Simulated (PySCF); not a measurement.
# C3H7BSi (SMILES B[SiH2]C=C=C): levels of theory compared

Aim: a comparison of 6 runs (HF/STO-3G, B3LYP/6-31G*, BLYP/def2-SVP, PBE0/def2-SVP, r2SCAN/def2-SVP) of C3H7BSi. Input form: a Python script.

Program for the calculation: PySCF 2.14.0.

**1. The system as given**

The species is C3H7BSi (12 atoms), meant as a singlet with charge 0. SMILES: `B[SiH2]C=C=C`. Geometry: relaxed at GFN2-xTB. This is one conformer, not always the lowest.

Bond lengths: B1–Si2 1.953 Å, Si2–C3 1.907 Å, C3–C4 1.293 Å, C4–C5 1.297 Å, B1–H6 1.171 Å, B1–H7 1.171 Å, Si2–H8 1.474 Å, Si2–H9 1.478 Å, C3–H10 1.081 Å, C5–H11 1.078 Å, C5–H12 1.079 Å. Some angles: B1–Si2–C3 105.9°, Si2–C3–C4 123.5°, C3–C4–C5 176.5°, B1–Si2–H8 117.2°, B1–Si2–H9 117.4°, C3–Si2–H8 106.6°, C3–Si2–H9 104.0°, Si2–B1–H6 122.0°, Si2–B1–H7 121.3°, Si2–C3–H10 116.7°.

**2. Energy and forces at HF/STO-3G (run 1)**

job.py reads:

```python
from pyscf import gto, scf

mol = gto.M(
    atom=[
    ('B', (-1.338480, 1.754630, 0.823890)),
    ('Si', (-0.330890, 0.183250, 1.398290)),
    ('C', (1.030640, -0.073060, 0.087310)),
    ('C', (0.869050, -0.785820, -0.979140)),
    ('C', (0.636130, -1.520500, -2.021790)),
    ('H', (-1.020440, 2.839890, 1.127180)),
    ('H', (-2.255690, 1.659530, 0.102570)),
    ('H', (-1.066980, -1.090410, 1.496490)),
    ('H', (0.412720, 0.280580, 2.671410)),
    ('H', (1.972450, 0.429750, 0.259820)),
    ('H', (0.848560, -2.577140, -2.031870)),
    ('H', (0.242930, -1.100710, -2.934180)),
],
    basis='sto-3g',
    max_memory=1860,
    charge=0,
    verbose=3,
    spin=0,
)

mf = scf.RHF(mol)
mf.conv_tol = 1e-10
mf.kernel()
if not mf.converged:
    mf = mf.newton().run(mf.mo_coeff, mf.mo_occ)

energy = mf.e_tot
print('Final energy', energy)
grad = mf.nuc_grad_method().kernel()
mf.analyze()
```

Command:

```sh
OMP_NUM_THREADS=1 python job.py
```

Log:

```text
converged SCF energy = -426.143716217213
Final energy -426.143716217213
--------------- RHF gradients ---------------
         x                y                z
0 B     0.0085320655    -0.0097808956     0.0010624516
1 Si    -0.0298777770     0.0387050089    -0.0138108693
2 C     0.0195107628     0.0030322539    -0.0007685352
3 C     0.0015449472    -0.0001739824    -0.0034279631
4 C    -0.0046764064    -0.0096141867    -0.0108733783
5 H     0.0011381980     0.0069637822     0.0012459828
6 H    -0.0054606485     0.0001881687    -0.0044272640
7 H    -0.0066705331    -0.0265324200     0.0044084369
8 H     0.0177913230    -0.0057372381     0.0222606662
9 H    -0.0028690952    -0.0000600996     0.0013432317
10 H    -0.0001849561     0.0035245205     0.0002909235
11 H     0.0012221199    -0.0005149117     0.0026963172
----------------------------------------------
**** MO energy ****
MO #1   energy= -67.9747073841252  occ= 2
MO #2   energy= -11.0129135049779  occ= 2
MO #3   energy= -11.0026679837602  occ= 2
MO #4   energy= -10.9788935928379  occ= 2
MO #5   energy= -7.40220069728297  occ= 2
MO #6   energy= -5.95610541336422  occ= 2
MO #7   energy= -3.98144864554851  occ= 2
MO #8   energy= -3.98137287843783  occ= 2
MO #9   energy= -3.98125452449977  occ= 2
MO #10  energy= -1.00064863383764  occ= 2
MO #11  energy= -0.882992020964516 occ= 2
MO #12  energy= -0.71245922114784  occ= 2
MO #13  energy= -0.641580229802221 occ= 2
MO #14  energy= -0.608667806323144 occ= 2
MO #15  energy= -0.554221145477052 occ= 2
MO #16  energy= -0.552714601761474 occ= 2
MO #17  energy= -0.478505501839276 occ= 2
MO #18  energy= -0.443535699767712 occ= 2
MO #19  energy= -0.401984911771874 occ= 2
MO #20  energy= -0.391885528570603 occ= 2
MO #21  energy= -0.29922663338756  occ= 2
MO #22  energy= -0.286193082943587 occ= 2
MO #23  energy= 0.21102222508796   occ= 0
MO #24  energy= 0.324273627496644  occ= 0
MO #25  energy= 0.334108230247649  occ= 0
MO #26  energy= 0.504757930569475  occ= 0
MO #27  energy= 0.505753346758519  occ= 0
MO #28  energy= 0.563607630602932  occ= 0
MO #29  energy= 0.642549205712064  occ= 0
MO #30  energy= 0.699379841083122  occ= 0
MO #31  energy= 0.757172139101204  occ= 0
MO #32  energy= 0.784087422985624  occ= 0
MO #33  energy= 0.793001736670536  occ= 0
MO #34  energy= 0.845310898699824  occ= 0
MO #35  energy= 0.851185042743047  occ= 0
MO #36  energy= 1.33931490545164   occ= 0
 ** Mulliken atomic charges  **
charge of    0B =      0.03468
charge of    1Si =      0.56409
charge of    2C =     -0.23228
charge of    3C =      0.03914
charge of    4C =     -0.15202
charge of    5H =     -0.04878
charge of    6H =     -0.04820
charge of    7H =     -0.14146
charge of    8H =     -0.14535
charge of    9H =      0.04079
charge of   10H =      0.04536
charge of   11H =      0.04403
Dipole moment(X, Y, Z, Debye): -0.51670,  0.65139,  0.58070
```

It took 3.9 s on 1 thread of Intel Xeon at 2.70GHz, shared host; peak memory 0.12 GiB.

**3. Energy and gradient at B3LYP/6-31G(d) (spherical functions) (run 2)**

input.xyz reads:

```xyz
12

B     -1.338480     1.754630     0.823890
Si    -0.330890     0.183250     1.398290
C      1.030640    -0.073060     0.087310
C      0.869050    -0.785820    -0.979140
C      0.636130    -1.520500    -2.021790
H     -1.020440     2.839890     1.127180
H     -2.255690     1.659530     0.102570
H     -1.066980    -1.090410     1.496490
H      0.412720     0.280580     2.671410
H      1.972450     0.429750     0.259820
H      0.848560    -2.577140    -2.031870
H      0.242930    -1.100710    -2.934180
```

run.py reads:

```python
import pyscf.grad
from pyscf import gto, dft

molecule = gto.M(
    atom='input.xyz',
    basis='6-31g*',
    verbose=4,
    max_memory=1860,
)

ks = dft.RKS(molecule, xc='b3lyp')
ks.grids.level = 5
ks.conv_tol = 1e-10
ks.kernel()
if not ks.converged:
    ks = ks.newton().run(ks.mo_coeff, ks.mo_occ)

e_tot = ks.e_tot
print(f'total energy: {e_tot:.8f} hartree')
grad = ks.Gradients().kernel()
ks.analyze()
```

Command:

```sh
OMP_NUM_THREADS=1 python run.py
```

Log:

```text
PySCF version 2.14.0

[... 100 lines left out ...]
Two-electron Energy =                  334.231622434574774
[... 10 lines left out ...]
MO #7   energy= -3.62091661136379  occ= 2
[... 8 lines left out ...]
MO #16  energy= -0.44458829880152  occ= 2
[... 8 lines left out ...]
MO #25  energy= 0.024911320233536  occ= 0
[... 8 lines left out ...]
MO #34  energy= 0.213920737179256  occ= 0
[... 8 lines left out ...]
MO #43  energy= 0.466292528313851  occ= 0
[... 8 lines left out ...]
MO #52  energy= 0.736942479910323  occ= 0
[... 8 lines left out ...]
MO #61  energy= 0.945542910724646  occ= 0
[... 8 lines left out ...]
MO #70  energy= 1.38212381726402   occ= 0
[... 8 lines left out ...]
MO #79  energy= 1.96168107106831   occ= 0
[... 8 lines left out ...]
MO #88  energy= 3.32729414231178   occ= 0
[... 64 lines left out ...]
pop of  4 C 3s            0.00530
pop of  4 C 2px           1.10400
pop of  4 C 2py           1.09807
pop of  4 C 2pz           1.08554
pop of  4 C 3px           0.00252
pop of  4 C 3py           0.00665
pop of  4 C 3pz           0.00763
pop of  4 C 3dxy          0.00075
pop of  4 C 3dyz          0.00192
pop of  4 C 3dz^2         0.00138
pop of  4 C 3dxz          0.00104
pop of  4 C 3dx2-y2       0.00137
pop of  5 H 1s            0.96442
pop of  5 H 2s            0.00529
pop of  6 H 1s            0.96306
pop of  6 H 2s            0.00539
pop of  7 H 1s            1.09093
pop of  7 H 2s            0.00269
pop of  8 H 1s            1.09666
pop of  8 H 2s            0.00258
pop of  9 H 1s            0.85801
pop of  9 H 2s            0.00867
pop of  10 H 1s           0.85858
pop of  10 H 2s           0.00910
pop of  11 H 1s           0.85979
pop of  11 H 2s           0.00899
 ** Mulliken atomic charges  **
charge of    0B =     -0.18779
charge of    1Si =      0.52312
charge of    2C =     -0.36454
charge of    3C =      0.05846
charge of    4C =     -0.29510
charge of    5H =      0.03029
charge of    6H =      0.03156
charge of    7H =     -0.09362
charge of    8H =     -0.09924
charge of    9H =      0.13332
charge of   10H =      0.13232
charge of   11H =      0.13122
Dipole moment(X, Y, Z, Debye): -0.01249,  0.31079, -0.43914
```

Run time: 48 s. Hardware: 1 thread of Intel Xeon at 2.70GHz, shared host; peak memory 0.9 GiB.

Runs 3 to 4 aren't shown in full; the table further down has their settings and results.

**4. Energy and forces at PBE0/def2-SVP (run 5)**

run.py reads:

```python
# B[SiH2]C=C=C
import pyscf.grad
from pyscf import gto, dft

molecule = gto.M(
    atom='''
B     -1.338480     1.754630     0.823890
Si    -0.330890     0.183250     1.398290
C      1.030640    -0.073060     0.087310
C      0.869050    -0.785820    -0.979140
C      0.636130    -1.520500    -2.021790
H     -1.020440     2.839890     1.127180
H     -2.255690     1.659530     0.102570
H     -1.066980    -1.090410     1.496490
H      0.412720     0.280580     2.671410
H      1.972450     0.429750     0.259820
H      0.848560    -2.577140    -2.031870
H      0.242930    -1.100710    -2.934180
''',
    spin=0,
    max_memory=1860,
    charge=0,
    basis='def2-svp',
    verbose=4,
)

myscf = dft.RKS(molecule, xc='pbe0')
myscf.conv_tol = 1e-10
myscf.grids.level = 5
myscf.kernel()
if not myscf.converged:
    myscf = myscf.newton().run(myscf.mo_coeff, myscf.mo_occ)

e_tot = myscf.e_tot
print('Final energy', e_tot)
grad = myscf.Gradients().kernel()
myscf.analyze()
```

Command:

```sh
OMP_NUM_THREADS=1 python run.py
```

Log:

```text
PySCF version 2.14.0

[... 100 lines left out ...]
Two-electron Coulomb Energy =          377.704185880004843
[... 11 lines left out ...]
MO #9   energy= -3.6545942633673   occ= 2
[... 9 lines left out ...]
MO #19  energy= -0.335719461605801 occ= 2
[... 9 lines left out ...]
MO #29  energy= 0.121427313463315  occ= 0
[... 9 lines left out ...]
MO #39  energy= 0.312267054982148  occ= 0
[... 9 lines left out ...]
MO #49  energy= 0.550657925293364  occ= 0
[... 9 lines left out ...]
MO #59  energy= 0.735987565744642  occ= 0
[... 9 lines left out ...]
MO #69  energy= 1.08855230123689   occ= 0
[... 9 lines left out ...]
MO #79  energy= 1.56607787964103   occ= 0
[... 9 lines left out ...]
MO #89  energy= 1.8340726682375    occ= 0
[... 9 lines left out ...]
MO #99  energy= 2.29806311923575   occ= 0
[... 9 lines left out ...]
MO #109 energy= 3.36004783648263   occ= 0
[... 85 lines left out ...]
pop of  6 H 2pz           0.00076
pop of  7 H 1s            1.08375
pop of  7 H 2s            0.00381
pop of  7 H 2px           0.00072
pop of  7 H 2py           0.00251
pop of  7 H 2pz           0.00007
pop of  8 H 1s            1.08973
pop of  8 H 2s            0.00354
pop of  8 H 2px           0.00086
pop of  8 H 2py           0.00002
pop of  8 H 2pz           0.00234
pop of  9 H 1s            0.85165
pop of  9 H 2s            0.00946
pop of  9 H 2px           0.00105
pop of  9 H 2py           0.00041
pop of  9 H 2pz           0.00013
pop of  10 H 1s           0.85512
pop of  10 H 2s           0.01007
pop of  10 H 2px          0.00033
pop of  10 H 2py          0.00128
pop of  10 H 2pz          0.00007
pop of  11 H 1s           0.85600
pop of  11 H 2s           0.00995
pop of  11 H 2px          0.00044
pop of  11 H 2py          0.00028
pop of  11 H 2pz          0.00096
 ** Mulliken atomic charges  **
charge of    0B =     -0.16263
charge of    1Si =      0.49275
charge of    2C =     -0.36764
charge of    3C =      0.06413
charge of    4C =     -0.29963
charge of    5H =      0.02812
charge of    6H =      0.02946
charge of    7H =     -0.09086
charge of    8H =     -0.09650
charge of    9H =      0.13730
charge of   10H =      0.13313
charge of   11H =      0.13237
Dipole moment(X, Y, Z, Debye): -0.12104,  0.28528, -0.41196
```

Wall time 46 s (1 thread of Intel Xeon at 2.70GHz, shared host); peak memory 1.1 GiB.

**5. Energy and forces at r2SCAN/def2-SVP (run 6)**

calc.py reads:

```python
# B[SiH2]C=C=C
from pyscf import gto, dft

mol = gto.Mole()
mol.atom = '''
B       -1.338480       1.754630       0.823890
Si      -0.330890       0.183250       1.398290
C        1.030640      -0.073060       0.087310
C        0.869050      -0.785820      -0.979140
C        0.636130      -1.520500      -2.021790
H       -1.020440       2.839890       1.127180
H       -2.255690       1.659530       0.102570
H       -1.066980      -1.090410       1.496490
H        0.412720       0.280580       2.671410
H        1.972450       0.429750       0.259820
H        0.848560      -2.577140      -2.031870
H        0.242930      -1.100710      -2.934180
'''
mol.verbose = 4
mol.basis = 'def2-svp'
mol.max_memory = 1860
mol.build()

mf = dft.RKS(mol, xc='r2scan')
mf.grids.level = 5
mf.conv_tol = 1e-10
mf.kernel()
if not mf.converged:
    mf = mf.newton().run(mf.mo_coeff, mf.mo_occ)

energy = mf.e_tot
print('E = %.10f Eh' % energy)
grad = mf.nuc_grad_method().kernel()
mf.analyze()
```

Command:

```sh
OMP_NUM_THREADS=1 python calc.py
```

Log:

```text
PySCF version 2.14.0

[... 104 lines left out ...]
Two-electron Coulomb Energy =          377.612435918799235
[... 11 lines left out ...]
MO #9   energy= -3.53846611810292  occ= 2
[... 9 lines left out ...]
MO #19  energy= -0.298871594329103 occ= 2
[... 9 lines left out ...]
MO #29  energy= 0.10686182647534   occ= 0
[... 9 lines left out ...]
MO #39  energy= 0.298847206851019  occ= 0
[... 9 lines left out ...]
MO #49  energy= 0.540125716531414  occ= 0
[... 9 lines left out ...]
MO #59  energy= 0.729427664025661  occ= 0
[... 9 lines left out ...]
MO #69  energy= 1.08076874962257   occ= 0
[... 9 lines left out ...]
MO #79  energy= 1.56139322902236   occ= 0
[... 9 lines left out ...]
MO #89  energy= 1.84941672729018   occ= 0
[... 9 lines left out ...]
MO #99  energy= 2.3106752702618    occ= 0
[... 9 lines left out ...]
MO #109 energy= 3.38393661981394   occ= 0
[... 85 lines left out ...]
pop of  6 H 2pz           0.00079
pop of  7 H 1s            1.08770
pop of  7 H 2s            0.00393
pop of  7 H 2px           0.00075
pop of  7 H 2py           0.00256
pop of  7 H 2pz           0.00008
pop of  8 H 1s            1.09314
pop of  8 H 2s            0.00365
pop of  8 H 2px           0.00089
pop of  8 H 2py           0.00003
pop of  8 H 2pz           0.00240
pop of  9 H 1s            0.85007
pop of  9 H 2s            0.00957
pop of  9 H 2px           0.00103
pop of  9 H 2py           0.00048
pop of  9 H 2pz           0.00017
pop of  10 H 1s           0.85315
pop of  10 H 2s           0.01023
pop of  10 H 2px          0.00044
pop of  10 H 2py          0.00124
pop of  10 H 2pz          0.00008
pop of  11 H 1s           0.85386
pop of  11 H 2s           0.01012
pop of  11 H 2px          0.00055
pop of  11 H 2py          0.00027
pop of  11 H 2pz          0.00094
 ** Mulliken atomic charges  **
charge of    0B =     -0.16350
charge of    1Si =      0.50327
charge of    2C =     -0.36730
charge of    3C =      0.06456
charge of    4C =     -0.30097
charge of    5H =      0.02497
charge of    6H =      0.02630
charge of    7H =     -0.09502
charge of    8H =     -0.10011
charge of    9H =      0.13869
charge of   10H =      0.13485
charge of   11H =      0.13426
Dipole moment(X, Y, Z, Debye): -0.05058,  0.21961, -0.48256
```

Wall time 83 s (1 thread of Intel Xeon at 2.70GHz, shared host); peak memory 1.1 GiB.

**6. The series**

```
run                               level  integration grid  Cartesian functions  energy (Eh)  dipole moment (D)  HOMO energy (eV)  LUMO energy (eV)  wall time
  1                           HF/STO-3G                 –                   no  -426.143716               1.01             -7.79              5.74      3.9 s
  2  B3LYP/6-31G* (spherical functions)                 5                   no  -432.770188               0.54             -6.89             -2.41       48 s
  3  B3LYP/6-31G* (Cartesian functions)                 5                  yes  -432.775081               0.54             -6.89             -2.41       45 s
  4                       BLYP/def2-SVP                 5                   no  -432.478012               0.50             -6.04             -3.21       47 s
  5                       PBE0/def2-SVP                 5                   no  -432.255630               0.52             -7.35             -2.49       46 s
  6                     r2SCAN/def2-SVP                 5                   no  -432.440374               0.53             -6.47             -3.15       83 s
```

**7. Outcome**

```
                       quantity          value
            run 6: total energy  -432.44037 Eh
           run 6: dipole moment         0.53 D
             run 6: HOMO energy       -6.47 eV
             run 6: LUMO energy       -3.15 eV
           run 6: HOMO–LUMO gap        3.32 eV
run 6: largest force on an atom     1.236 eV/Å
```

The dipole moment runs from 0.50 D (BLYP/def2-SVP) to 1.01 D (HF/STO-3G). The two ends differ in method and basis. The HOMO–LUMO gap runs from 2.83 eV (BLYP/def2-SVP) to 13.53 eV (HF/STO-3G). Totals of different functionals can't be ranked against each other. In run 1 the basis is minimal, so dipoles, gaps and forces are rough. All runs together took 4.6 min, the longest 83 s.
